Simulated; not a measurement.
# Sr2IrO4: the cost of one run

Method: DFT PBE, scalar-relativistic, plane waves, PAW.

**1. The system as given**

Symmetry: I4_1/acd, No. 142, tetragonal system. The conventional cell has a = 5.508 Å, b = 5.508 Å, c = 26.154 Å, α = 90.00°, β = 90.00°, γ = 90.00°. Around Sr (site symmetry 2) lie 7 O at 2.45 to 2.76 Å. Ir (site symmetry -4) is surrounded by 6 O at 2.00 to 2.08 Å. O (site symmetry 2) is surrounded by 1 Ir at 2.08 Å and 5 Sr at 2.50 to 2.76 Å. Around O (site symmetry 2) lie 2 Ir at 2.00 Å and 2 Sr at 2.45 Å.

As a file:

```xyz
28
Lattice="-2.7540 2.7540 13.0772 2.7540 -2.7540 13.0772 2.7540 2.7540 -13.0772" Properties=species:S:1:pos:R:3 pbc="T T T"
Sr    0.0000    0.0000    4.5830
Sr    0.0000    2.7540   11.1216
Sr    2.7540    0.0000    1.9556
Sr    0.0000    0.0000    8.4942
Sr    0.0000    2.7540    1.9556
Sr    0.0000    0.0000   21.5714
Sr    0.0000    0.0000   17.6602
Sr    2.7540    0.0000   11.1216
Ir    0.0000    0.0000   13.0772
Ir    2.7540    0.0000    6.5386
Ir    0.0000    2.7540    6.5386
Ir    0.0000    0.0000    0.0000
O     0.0000    0.0000    2.0835
O     0.0000    2.7540    8.6221
O     2.7540    0.0000    4.4551
O     0.0000    0.0000   10.9937
O     0.0000    2.7540    4.4551
O     0.0000    0.0000   24.0709
O     0.0000    0.0000   15.1607
O     2.7540    0.0000    8.6221
O     1.0482    1.0482    6.5386
O     1.7058    1.0482    0.0000
O     1.7058    1.7058   -6.5386
O     1.0482    1.7058   13.0772
O     1.7058   -1.0482   13.0772
O     1.0482   -1.0482   19.6158
O     1.0482    3.8022    0.0000
O    -1.0482    1.0482   19.6158
```

It is the result of an earlier relaxation at this level (volume 14.17 Å³/atom; gap on the mesh: none (metal)).

**2. Static run: bands, density of states and charges**

Contents of input.yaml:

```yaml
crystal:
  lattice:
    - [-2.7540193838, 2.7540193838, 13.0772156328]
    - [2.7540193838, -2.7540193838, 13.0772156328]
    - [2.7540193838, 2.7540193838, -13.0772156328]
  atoms:
    - { symbol: Sr, position: [0.1752284535, 0.1752284535, 0.0] }
    - { symbol: Sr, position: [0.9252284535, 0.4252284535, 0.5] }
    - { symbol: Sr, position: [0.0747715465, 0.5747715465, 0.5] }
    - { symbol: Sr, position: [0.3247715465, 0.3247715465, 0.0] }
    - { symbol: Sr, position: [0.5747715465, 0.0747715465, 0.5] }
    - { symbol: Sr, position: [0.8247715465, 0.8247715465, 0.0] }
    - { symbol: Sr, position: [0.6752284535, 0.6752284535, 0.0] }
    - { symbol: Sr, position: [0.4252284535, 0.9252284535, 0.5] }
    - { symbol: Ir, position: [0.5, 0.5, 0.0] }
    - { symbol: Ir, position: [0.25, 0.75, 0.5] }
    - { symbol: Ir, position: [0.75, 0.25, 0.5] }
    - { symbol: Ir, position: [0.0, 0.0, 0.0] }
    - { symbol: O, position: [0.0796618735, 0.0796618735, 0.0] }
    - { symbol: O, position: [0.8296618735, 0.3296618735, 0.5] }
    - { symbol: O, position: [0.1703381265, 0.6703381265, 0.5] }
    - { symbol: O, position: [0.4203381265, 0.4203381265, 0.0] }
    - { symbol: O, position: [0.6703381265, 0.1703381265, 0.5] }
    - { symbol: O, position: [0.9203381265, 0.9203381265, 0.0] }
    - { symbol: O, position: [0.5796618735, 0.5796618735, 0.0] }
    - { symbol: O, position: [0.3296618735, 0.8296618735, 0.5] }
    - { symbol: O, position: [0.4403083249, 0.4403083249, 0.3806166499] }
    - { symbol: O, position: [0.1903083249, 0.3096916751, 0.5] }
    - { symbol: O, position: [0.0596916751, 0.0596916751, 0.6193833501] }
    - { symbol: O, position: [0.8096916751, 0.6903083249, 0.5] }
    - { symbol: O, position: [0.3096916751, 0.8096916751, 0.1193833501] }
    - { symbol: O, position: [0.5596916751, 0.9403083249, 0.0] }
    - { symbol: O, position: [0.6903083249, 0.1903083249, 0.8806166499] }
    - { symbol: O, position: [0.9403083249, 0.5596916751, 0.0] }
basis:
  ecutwfc: 420
kpoints:
  mp_grid: { grid: [10, 10, 10] }
  band_path:
    path:
      - [[0.0, 0.0, 0.0], [0.0, 0.0, 0.5], [0.25, 0.25, 0.25], [0.0, 0.5, 0.0], [0.0, 0.0, 0.0], [0.5, 0.5, -0.5], [0.26108775, 0.73891225, -0.26108775]]
      - [[-0.26108775, 0.26108775, 0.26108775], [0.0, 0.0, 0.0]]
      - [[0.0, 0.0, 0.5], [-0.0221755, 0.0221755, 0.5]]
      - [[0.5, 0.5, -0.0221755], [0.5, 0.5, -0.5]]
    npoints: 10
hamiltonian:
  xc: pbe
scf:
  occupations: { method: gaussian, width: 0.1 }
  n_extra_bands: 70
output:
  forces: true
  stress: true
  eigenvalues: true
  populations: true
  dos: { projected: true, de: 0.02, nscf_kmesh: { grid: [15, 15, 15] } }
  bader: false
```

Run with:

```sh
> dft run input.yaml --threads 8 --pin off --max-ram 22528MiB --backend cpu --events-out ev --progress --plain --runs-dir out
```

**Question.** How long does this run take on 8 threads of Arm Neoverse V2, shared host, and how much memory does it need?

About 5.3 min, with a peak of 12 GiB.
